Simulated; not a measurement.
# Manganese, dhcp under revPBE: ground state and equation of state

The plan for manganese in the dhcp structure: relax it, solve it on a dense k-mesh, then scale the cell to 7 volumes from 88 to 112 % of the relaxed one and try a fit of the equation of state. The k-meshes are 14×14×4 for the relaxation; 19×19×5 for the dense run; 16×16×5 for the volumes.

Method: DFT revPBE, plane waves (420 eV) with PAW, scalar-relativistic; PAW files made under PBE, frozen cores solved again for the functional.

## (1) The structure to begin with

It takes space group P6_3/mmc (No. 194, hexagonal). The conventional cell has a = 2.552 Å, b = 2.552 Å, c = 8.334 Å, α = 90.00°, β = 90.00°, γ = 120.00°. Mn (site symmetry -3m) is surrounded by 12 Mn at 2.55 Å. Mn (site symmetry -6m2) has 12 Mn at 2.55 Å as nearest neighbours.

As a file:

```cif
data_structure
_symmetry_space_group_name_H-M 'P6_3/mmc'
_symmetry_Int_Tables_number 194
_cell_length_a 2.5518
_cell_length_b 2.5518
_cell_length_c 8.3341
_cell_angle_alpha 90.000
_cell_angle_beta 90.000
_cell_angle_gamma 120.000
_cell_volume 47.00
loop_
_atom_site_label
_atom_site_type_symbol
_atom_site_symmetry_multiplicity
_atom_site_Wyckoff_symbol
_atom_site_fract_x
_atom_site_fract_y
_atom_site_fract_z
_atom_site_occupancy
Mn1 Mn 2 a 0.00000 0.00000 0.00000 1
Mn2 Mn 2 c 0.33333 0.66667 0.25000 1
```

Starting moments (μB): +3 ×2, -3 ×2.

## (2) Relaxing cell and atoms

input.yaml

```yaml
crystal:
  lattice:
    - [2.5517868831, 0.0, 0.0]
    - [-1.2758934415, 2.2099122658, 0.0]
    - [0.0, 0.0, 8.3341359602]
  atoms:
    - { symbol: Mn, position: [0.0, 0.0, 0.0], spin: 3.0 }
    - { symbol: Mn, position: [0.0, 0.0, 0.5], spin: 3.0 }
    - { symbol: Mn, position: [0.3333333333, 0.6666666667, 0.25], spin: -3.0 }
    - { symbol: Mn, position: [0.6666666667, 0.3333333333, 0.75], spin: -3.0 }
hamiltonian:
  xc: revpbe
  pseudopotentials:
    kind: paw
    paw:
      Mn: "pseudopotentials/Mn.paw"
basis:
  ecutwfc: 420
  fft_grid_basis: typed
kpoints:
  mp_grid: { grid: [14, 14, 4], shift: [0, 0, 0] }
magnetization:
  spin_polarized: true
scf:
  occupations: { method: fermi_dirac, width: 0.05 }
relax:
  max_steps: 60
  f_tol: 0.01
  cell: {}
output:
  write_density: true
  write_potential: true
  elf: true
  volumetric_format: npy
```

Log:

```text
Warning: RAYON_NUM_THREADS=2 ignored (pool sized by the plan → 2); use --threads N
Engine: dft, aarch64-unknown-linux-gnu
Pseudopotentials: kind: paw
Pseudopotential: Mn, paw, valence charge 15, recommended cutoff 420 eV (normal), <dir>
Functional definition: revPBE
  parameter kappa = 1.245
  parameter beta = 0.06672455060314922
  exchange = pbe_x(kappa = kappa, mu = beta*pi^2/3)
  correlation = pbe_c(beta = beta)
Crystal: 4 atoms, lattice volume = 46.998 Å³
Basis set: ecut = 420 eV, 945 PW (Γ), exchange–correlation on 36×36×120 points (8 copies of the dense FFT grid, shifted against one another)
Bands: 44, of which v1, the nominal top of the filled ones, is band 30 counted from 1 (29 counted from 0)
Symmetry: 24 space group operations
Space group: P63/mmc (ITA 194), of the structure as read, at distance tolerance 3.6e-5 Å
Magnetic group: BNS 194.263 (UNI 1493), of the structure as read, at distance tolerance 3.6e-5 Å
k-points: 72 of 784
Non-local potential: Mn, projectors of the file, l = 0: 3, l = 1: 2, l = 2: 3, l = 3: 1
PAW form: soft (Blöchl's): semilocal exchange-correlation on the pseudo side does not see the compensation charge
PAW frozen core: Mn, regenerated for the run's functional, and the local potential with it (the file was generated under x = pbe(κ = 0.804, μ = 0.2195149727645171), c = pbe(β = 0.06672455060314922))
PAW one-centre angular grid: Mn, 590 points (default); XC on 64 Gauss nodes
Initial density: superposition of atomic densities (chi_scale 0.1, normalization cell)
Starting moments: Σ|m| = 12 μB on 4 of 4 sites
Starting magnetic order: compensated ferrimagnet; no operation exchanges its spin sublattices
Initial wavefunctions: pseudopotential atomic-orbital guess
Functional: x = revpbe(κ = 1.245, μ = 0.2195149727645171), c = pbe(β = 0.06672455060314922)
SCF iter   1: F=—  HF=-15607.706219 eV  |F-HF|=—  |Δ(HF+E_count)|=         —  Δρ=8.43e-2 (↑7.64e-2 ↓8.43e-2)  dr2=5.65e0  dr2_m=1.07e0  M=0.178 μB ∫|m|=9.704 μB  β_m=0.30  ethr=3.10e-3  ⟨swp⟩=4.3  Hψ=20155  notcnv=0  defer=88
Mixer restart at iter 1: flushing history
preconditioner: auto → none  [metal: Δε(μ)=0.003 eV  Ē_g=7.675 eV  σ=0.050 eV  W_gap=0.01  n_scr=6 (ndim 8)  ℏωp=28.7 eV  f_vac=0.000  D(μ)=6.72/eV (n_scr^D=96)  sad-step TF]
SCF iter   2: F=—  HF=-15605.565951 eV  |F-HF|=—  |Δ(HF+E_count)|=    2.14e0  Δρ=3.76e-2 (↑3.32e-2 ↓3.76e-2)  dr2=8.22e-1  dr2_m=3.21e-1  M=0.211 μB ∫|m|=9.862 μB  β_m=0.40  ethr=3.10e-3  ⟨swp⟩=3.2  Hψ=11394  notcnv=0  defer=622
SCF iter   3: F=—  HF=-15606.563903 eV  |F-HF|=—  |Δ(HF+E_count)|=   9.98e-1  Δρ=1.85e-2 (↑1.74e-2 ↓1.85e-2)  dr2=3.32e-2  dr2_m=1.15e-1  M=0.248 μB ∫|m|=9.669 μB  β_m=0.70  ethr=1.37e-3  ⟨swp⟩=2.4  Hψ=8757  notcnv=0  defer=622
SCF iter   4: F=—  HF=-15609.174524 eV  |F-HF|=—  |Δ(HF+E_count)|=         —  Δρ=1.26e-1 (↑1.26e-1 ↓1.17e-1)  dr2=3.32e-1  dr2_m=6.24e0  M=0.207 μB ∫|m|=5.340 μB  β_m=1.00  ethr=5.53e-5  ⟨swp⟩=3.0  Hψ=13495  notcnv=0  defer=606
Mixer restart at iter 4: flushing history
SCF iter   5: F=—  HF=-15609.265118 eV  |F-HF|=—  |Δ(HF+E_count)|=   9.06e-2  Δρ=8.73e-2 (↑8.73e-2 ↓5.90e-2)  dr2=4.31e0  dr2_m=1.07e0  M=0.132 μB ∫|m|=7.014 μB  β_m=0.70  ethr=8.33e-5  ⟨swp⟩=4.2  Hψ=17063  notcnv=0  defer=586
SCF iter   6: F=—  HF=-15611.857581 eV  |F-HF|=—  |Δ(HF+E_count)|=    2.59e0  Δρ=1.72e-1 (↑1.72e-1 ↓6.37e-2)  dr2=1.80e1  dr2_m=2.80e0  M=-0.198 μB ∫|m|=3.772 μB  β_m=0.43  ethr=8.33e-5  ⟨swp⟩=4.2  Hψ=20460  notcnv=0  defer=571  recentre
SCF iter   7: F=—  HF=-15608.233147 eV  |F-HF|=—  |Δ(HF+E_count)|=    3.62e0  Δρ=2.67e-2 (↑1.57e-2 ↓2.67e-2)  dr2=9.63e-1  dr2_m=3.24e-2  M=0.290 μB ∫|m|=5.552 μB  β_m=0.32  ethr=8.33e-5  ⟨swp⟩=4.2  Hψ=19025  notcnv=0  defer=625
SCF iter   8: F=—  HF=-15608.166187 eV  |F-HF|=—  |Δ(HF+E_count)|=   6.70e-2  Δρ=5.19e-3 (↑5.19e-3 ↓3.46e-3)  dr2=2.28e-3  dr2_m=7.66e-3  M=0.167 μB ∫|m|=5.607 μB  β_m=0.66  ethr=8.33e-5  ⟨swp⟩=3.0  Hψ=13358  notcnv=0  defer=615
SCF iter   9: F=—  HF=-15608.174104 eV  |F-HF|=—  |Δ(HF+E_count)|=   7.92e-3  Δρ=5.18e-3 (↑1.25e-3 ↓5.18e-3)  dr2=1.02e-2  dr2_m=3.70e-3  M=0.213 μB ∫|m|=5.519 μB  β_m=0.75  ethr=3.79e-6  ⟨swp⟩=2.1  Hψ=11885  notcnv=0  defer=585
SCF iter  10: F=—  HF=-15608.174157 eV  |F-HF|=—  |Δ(HF+E_count)|=   5.22e-5  Δρ=2.72e-3 (↑2.25e-3 ↓2.72e-3)  dr2=2.58e-3  dr2_m=1.98e-3  M=0.212 μB ∫|m|=5.417 μB  β_m=0.87  ethr=3.79e-6  ⟨swp⟩=2.1  Hψ=10913  notcnv=0  defer=585
SCF iter  11: F=—  HF=-15608.173613 eV  |F-HF|=—  |Δ(HF+E_count)|=   5.44e-4  Δρ=1.09e-3 (↑6.27e-4 ↓1.09e-3)  dr2=6.03e-4  dr2_m=1.20e-4  M=0.213 μB ∫|m|=5.417 μB  β_m=0.77  ethr=3.79e-6  ⟨swp⟩=2.1  Hψ=7924  notcnv=0  defer=585
SCF iter  12: F=—  HF=-15608.173399 eV  |F-HF|=—  |Δ(HF+E_count)|=   2.14e-4  Δρ=2.42e-4 (↑2.23e-4 ↓2.42e-4)  dr2=3.74e-5  dr2_m=1.31e-5  M=0.205 μB ∫|m|=5.422 μB  β_m=0.89  ethr=1.01e-6  ⟨swp⟩=2.0  Hψ=9049  notcnv=0  defer=585
SCF iter  13: F=—  HF=-15608.173402 eV  |F-HF|=—  |Δ(HF+E_count)|=   2.95e-6  Δρ=7.42e-5 (↑4.59e-5 ↓7.42e-5)  dr2=2.53e-6  dr2_m=1.04e-6  M=0.204 μB ∫|m|=5.408 μB  β_m=0.88  ethr=6.23e-8  ⟨swp⟩=2.0  Hψ=8800  notcnv=0  defer=585
SCF iter  14: F=—  HF=-15608.173403 eV  |F-HF|=—  |Δ(HF+E_count)|=   4.13e-7  Δρ=3.27e-5 (↑3.27e-5 ↓2.50e-5)  dr2=5.94e-7  dr2_m=2.40e-7  M=0.203 μB ∫|m|=5.405 μB  β_m=0.94  ethr=4.21e-9  ⟨swp⟩=2.4  Hψ=9322  notcnv=0  defer=585
SCF iter  15: F=—  HF=-15608.173403 eV  |F-HF|=—  |Δ(HF+E_count)|=   5.09e-8  Δρ=1.63e-5 (↑8.77e-6 ↓1.63e-5)  dr2=1.87e-7  dr2_m=3.28e-8  M=0.202 μB ∫|m|=5.405 μB  β_m=0.97  ethr=9.91e-10  ⟨swp⟩=2.1  Hψ=8504  notcnv=0  defer=585
SCF iter  16: F=—  HF=-15608.173403 eV  |F-HF|=—  |Δ(HF+E_count)|=   8.66e-9  Δρ=5.37e-6 (↑3.31e-6 ↓5.37e-6)  dr2=2.44e-8  dr2_m=2.32e-9  M=0.202 μB ∫|m|=5.405 μB  β_m=0.99  ethr=3.12e-10  ⟨swp⟩=1.1  Hψ=6349  notcnv=0  defer=585
SCF iter  17: F=-15608.173403 eV  HF=-15608.173403 eV  |F-HF|=9.50e-9  |Δ(HF+E_count)|=  9.50e-10  Δρ=2.42e-6 (↑2.42e-6 ↓1.70e-6)  dr2=9.94e-9  dr2_m=6.30e-11  M=0.202 μB ∫|m|=5.405 μB  ethr=4.07e-11  ⟨swp⟩=5.0  Hψ=30899  notcnv=0
SCF 1 converged in 17 iterations: F = -15608.173403 eV  dr2 = 9.94e-9
relax step   1: F+E_penalty+E_count = -15608.17340288 eV  Δ(F+E_penalty+E_count) = +0.000e0 eV  max|allowed force component| = 2.082e-17 eV/Å  Δτ_max = 0.0000 Å  P = -9.449 GPa  Ω = 46.998 Å³  (17 SCF iters, dr2 threshold 1.00e-7 eV, accepted)
[... 21 lines left out ...]
relax step   2: F+E_penalty+E_count = -15608.24671788 eV  Δ(F+E_penalty+E_count) = -7.332e-2 eV  max|allowed force component| = 1.793e-17 eV/Å  Δτ_max = 0.0000 Å  P = -5.583 GPa  Ω = 45.477 Å³  energy of the carried Pulay correction = +6.119e-4 eV  (12 SCF iters, dr2 threshold 4.00e-7 eV, accepted)
[... 19 lines left out ...]
relax step   3: F+E_penalty+E_count = -15608.27248792 eV  Δ(F+E_penalty+E_count) = -2.577e-2 eV  max|allowed force component| = 1.388e-17 eV/Å  Δτ_max = 0.0000 Å  P = +2.471 GPa  Ω = 43.410 Å³  energy of the carried Pulay correction = +1.477e-3 eV  (13 SCF iters, dr2 threshold 4.00e-7 eV, accepted)
[... 19 lines left out ...]
relax step   4: F+E_penalty+E_count = -15608.27616699 eV  Δ(F+E_penalty+E_count) = -3.679e-3 eV  max|allowed force component| = 1.012e-17 eV/Å  Δτ_max = 0.0000 Å  P = -0.352 GPa  Ω = 44.022 Å³  energy of the carried Pulay correction = +1.217e-3 eV  (13 SCF iters, dr2 threshold 4.00e-7 eV, accepted)
[... 13 lines left out ...]
relax step   5: F+E_penalty+E_count = -15608.27628987 eV  Δ(F+E_penalty+E_count) = -1.229e-4 eV  max|allowed force component| = 1.619e-17 eV/Å  Δτ_max = 0.0000 Å  P = -0.002 GPa  Ω = 43.941 Å³  energy of the carried Pulay correction = +1.251e-3 eV  (9 SCF iters, dr2 threshold 3.15e-7 eV, accepted)
[... 18 lines left out ...]
relax step   6: F+E_penalty+E_count = -15608.27486633 eV  Δ(F+E_penalty+E_count) = +1.424e-3 eV  max|allowed force component| = 1.619e-17 eV/Å  Δτ_max = 0.0000 Å  P = +0.021 GPa  Ω = 43.941 Å³  stress off target by 2.62e-2 GPa  SCF on the basis re-selected at this cell (its energy is not comparable with the rows above)  (14 SCF iters)
basis re-selected at this cell: Δ(F+E_penalty+E_count) = +1.424e-3 eV, ΔP = +0.023 GPa vs the last step (what re-selecting the basis moved, of the pressure what is left beyond the Pulay correction that the steps carried, after the strain that the cell walked since its last selection, with what the two solves' SCF thresholds leave and, on support functions, any second-order correction that the steps lacked; it is no measure of the basis error at this ecutwfc). This SCF's stress stands 2.62e-2 GPa from its target on what of the cell is left free (relax.cell.stress_tol is 5.00e-2 GPa) and its largest allowed force component is 1.62e-17 eV/Å (relax.f_tol is 1.00e-2 eV/Å): within both
SCF converged after 14 iterations
Magnetization: 0.1727 μB (30.0864 up, 29.9136 down)
Absolute magnetization: 3.0167 μB (∫|ρ↑−ρ↓|)
Spin contamination: 0.6955 ħ² per cell (⟨S²⟩ above its minimum at these occupations)
Per-site moments (μB) at R_I (Å): [(0.764360945743637, 1.026897944404692), (0.7643609457436372, 1.0268979444046915), (-0.6806644936461039, 1.026897944404692), (-0.6806644936461037, 1.0268979444046915)]
Free energy (F): -15608.274866 eV
Harris-Foulkes:  -15608.274866 eV  (|F-HF|=9.09e-12)
Internal energy: -15608.237296 eV  (E = F + TS)
E sigma→0 (E₀):  -15608.256081 eV
Entropy (-TS):   -0.037570 eV (-9.393 meV/atom)
Fermi energy:    19.859779 eV
--- Per-component energies (eV) ---
  E_band       = -653.951003
  E_kinetic    = 1231.233093
  E_local      = -6340.166230  (includes V_loc(G=0)·N_el)
  E_nonlocal   = 944.603502
  E_hartree    = 2636.971926
  E_xc         = -462.495170
  E_vxc        = -592.151098  (∫ρ·V_xc dr)
  E_paw        = -5199.355505  (= ΣΔE_a)
  E_vpaw       = -1171.414114  (= ΣTr[D̂ρ^β])
  E_aug_tail   = -0.000034  (compensation charges beyond the density's cutoff)
  E_ewald      = -8418.886750
  E_core_change = -0.142127  (= ΣΔE_core)
  E_smearing   = -0.037570  (= −TS)
  E_closure    = 0.000000  (closes the sum)
  Σ components = -15608.274866   (vs F -15608.274866, Δ=0.00e0)
--- Forces (eV/Å), atoms counted from 1 ---
  atom   1  Mn    -0.00000000     0.00000000     0.00000000
  atom   2  Mn     0.00000000    -0.00000000    -0.00000000
  atom   3  Mn     0.00000000     0.00000000     0.00000000
  atom   4  Mn    -0.00000000    -0.00000000    -0.00000000
  max |Σ_I F_I| component: 4.63e-18 eV/Å
--- Stress (GPa, compression-positive) ---
        0.026161       0.000000       0.000000
        0.000000       0.026161      -0.000000
        0.000000      -0.000000       0.011498
  P = ⅓ Tr σ = 0.0213 GPa (0.213 kbar)
--- Band table (eV; the first three rows and the last of 144) ---
  k-point 0 ↑: bands = ["-59.7894", "-59.7830", "-59.0017", "-58.9946", "-28.6482", "-28.5216", "-28.1578", "-28.1578", "-28.1547", "-28.1547", "-27.6611", "-27.5241", "-27.4230", "-27.4230", "-27.4196", "-27.4196", "11.6118", "13.8038", "13.9756", "15.4294", "18.0552", "18.4783", "18.5597", "18.5597", "18.6553", "18.6553", "18.8708", "19.0596", "19.0596", "19.3889", "19.3889", "19.8120", "19.8120", "20.3782", "20.6549", "20.6549", "21.0262", "21.0262", "21.6948", "21.6948", "28.7788", "36.0215", "36.0744", "40.1310"]
[... 3 lines left out ...]
--- Relaxed structure (5 steps of the walk, 5 accepted, 1 SCFs on fresh bases) ---
  F+E_penalty+E_count = -15608.27486633 eV   max|allowed force component| = 1.619e-17 eV/Å   (the final SCF, on the basis selected at the relaxed cell)
  cell:  # Å, volume = 43.9411 Å³
    - [2.501029732268245, -2.829334842743646e-11, 2.7236724458342854e-34]
    - [-1.2505148661096197, 2.1659552837786396, -7.65188830184787e-34]
    - [2.0756199818290168e-33, -2.3721371220903052e-33, 8.111531757170363]
  atoms:
    - { symbol: Mn, position: [-6.00213146490258e-34, -5.740824599662283e-35, 6.288759271381662e-35] }
    - { symbol: Mn, position: [-1.4266006817256626e-33, -1.0374903040308185e-34, 0.5] }
    - { symbol: Mn, position: [0.3333333333333333, 0.6666666666666666, 0.25] }
    - { symbol: Mn, position: [0.6666666666666666, 0.3333333333333333, 0.7499999999999999] }
```

Wall time 70 s (2 threads of Arm Neoverse V2, shared host); peak memory 0.51 GiB.

Step by step:

```tsv
step	energy change (meV/atom)	largest force (eV/Å)	pressure (GPa)	volume (Å³/atom)
1	0.00	0.0000	-9.45	11.750
2	-18.33	0.0000	-5.58	11.369
3	-24.77	0.0000	2.47	10.853
4	-25.69	0.0000	-0.35	11.005
5	-25.72	0.0000	0.00	10.985
6	-25.37	0.0000	0.02	10.985
```

Steps that repeat a cell are solved on a basis chosen anew, so their changes of energy are no gain of the relaxation.

Changes in the cell that was computed:

|  | before | after | change |
| --- | --- | --- | --- |
| a (Å) | 2.552 | 2.501 | -2.0 % |
| b (Å) | 2.552 | 2.501 | -2.0 % |
| c (Å) | 8.334 | 8.112 | -2.7 % |
| volume (Å³/atom) | 11.750 | 10.985 | -6.5 % |
| shortest distance (Å) | 2.552 | 2.489 | -2.4 % |
| space group (spins left aside) | P6_3/mmc | P6_3/mmc | same |

## (3) Single point on a dense mesh

input.yaml

```yaml
crystal:
  lattice:
    - [2.5010297323, 0.0, 0.0]
    - [-1.2505148661, 2.1659552838, 0.0]
    - [0.0, 0.0, 8.1115317572]
  atoms:
    - { symbol: Mn, position: [1.0, 1.0, 0.0], spin: 0.764 }
    - { symbol: Mn, position: [1.0, 1.0, 0.5], spin: 0.764 }
    - { symbol: Mn, position: [0.3333333333, 0.6666666667, 0.25], spin: -0.681 }
    - { symbol: Mn, position: [0.6666666667, 0.3333333333, 0.75], spin: -0.681 }
hamiltonian:
  xc: revpbe
  pseudopotentials:
    kind: paw
    paw:
      Mn: "pseudopotentials/Mn.paw"
basis:
  ecutwfc: 420
  fft_grid_basis: typed
kpoints:
  mp_grid: { grid: [19, 19, 5], shift: [0, 0, 0] }
magnetization:
  spin_polarized: true
scf:
  occupations: { method: fermi_dirac, width: 0.05 }
```

Log, shortened:

```text
Warning: RAYON_NUM_THREADS=2 ignored (pool sized by the plan → 2); use --threads N
[...]
Pseudopotentials: kind: paw
Pseudopotential: Mn, paw, valence charge 15, recommended cutoff 420 eV (normal), <dir>
Functional definition: revPBE
[...]
Crystal: 4 atoms, lattice volume = 43.941 Å³
Basis set: ecut = 420 eV, 861 PW (Γ)
Bands: 38, of which v1, the nominal top of the filled ones, is band 30 counted from 1 (29 counted from 0)
Symmetry: 24 space group operations
[...]
Magnetization: 0.1775 μB (30.0887 up, 29.9113 down)
Absolute magnetization: 3.1668 μB (∫|ρ↑−ρ↓|, with the PAW one-centre terms)
Spin contamination: 0.7553 ħ² per cell (⟨S²⟩ above its minimum at these occupations)
Per-site moments (μB) at R_I (Å): [(0.8015069053216406, 1.0268979444122068), (0.8015069053216414, 1.026897944412207), (-0.7144512063708339, 1.026897944412207), (-0.7144512063708337, 1.0268979444122068)]
Free energy (F): -15608.275018 eV
[...]
E sigma→0 (E₀):  -15608.255604 eV
Entropy (-TS):   -0.038827 eV (-9.707 meV/atom)
Fermi energy:    19.856321 eV
[...]
```

Run time: 21 s. Hardware: 2 threads of Arm Neoverse V2, shared host; peak memory 0.6 GiB.

## (4) The cell scaled to 88 % of its volume

input.yaml

```yaml
crystal:
  lattice:
    - [2.3966967045, 0.0, 0.0]
    - [-1.1983483522, 2.0756002312, 0.0]
    - [0.0, 0.0, 7.7731508665]
  atoms:
    - { symbol: Mn, position: [1.0, 1.0, 0.0], spin: 0.802 }
    - { symbol: Mn, position: [1.0, 1.0, 0.5], spin: 0.802 }
    - { symbol: Mn, position: [0.3333333333, 0.6666666667, 0.25], spin: -0.714 }
    - { symbol: Mn, position: [0.6666666667, 0.3333333333, 0.75], spin: -0.714 }
hamiltonian:
  xc: revpbe
  pseudopotentials:
    kind: paw
    paw:
      Mn: "pseudopotentials/Mn.paw"
basis:
  ecutwfc: 420
  fft_grid_basis: typed
kpoints:
  mp_grid: { grid: [16, 16, 5], shift: [0, 0, 0] }
magnetization:
  spin_polarized: true
scf:
  occupations: { method: fermi_dirac, width: 0.05 }
  lower_state_search: "off"
output:
  stress: true
```

Log, shortened:

```text
Warning: RAYON_NUM_THREADS=2 ignored (pool sized by the plan → 2); use --threads N
[...]
Pseudopotentials: kind: paw
Pseudopotential: Mn, paw, valence charge 15, recommended cutoff 420 eV (normal), <dir>
Functional definition: revPBE
[...]
Crystal: 4 atoms, lattice volume = 38.668 Å³
Basis set: ecut = 420 eV, 727 PW (Γ)
Bands: 38, of which v1, the nominal top of the filled ones, is band 30 counted from 1 (29 counted from 0)
Symmetry: 24 space group operations
Space group: P63/mmc (ITA 194), of the structure as read, at distance tolerance 3.4e-5 Å
[...]
WARN: the starting moments were not kept: the SCF closed with an absolute magnetisation of 7.1e-5 μB, where they sum to 3.032 μB in size (4 sites). That is at most 0.1 of that sum. Measured as dr2_m measures the in/out step, that magnetisation stands 1.8e-9 eV from none, at or under the [...]
Spin contamination: 0.0000 ħ² per cell (⟨S²⟩ above its minimum at these occupations)
Per-site moments (μB) at R_I (Å): [(-1.927240985448149e-5, 0.9840598404001127), (-1.9272409854383286e-5, 0.9840598404001127), (1.4760469460456863e-5, 0.9840598404001127), (1.476046946044036e-5, 0.9840598404001127)]
Free energy (F): -15607.711457 eV
[...]
E sigma→0 (E₀):  -15607.693730 eV
Entropy (-TS):   -0.035453 eV (-8.863 meV/atom)
Fermi energy:    23.005811 eV
[...]
--- Stress (GPa, compression-positive) ---
       41.164561      -0.000000       0.000000
        0.000000      41.164561      -0.000000
        0.000000      -0.000000      39.375695
  P = ⅓ Tr σ = 40.5683 GPa (405.683 kbar)
```

It took 22 s on 2 threads of Arm Neoverse V2, shared host; peak memory 0.44 GiB.

(Part 1 of 3 ends here.)
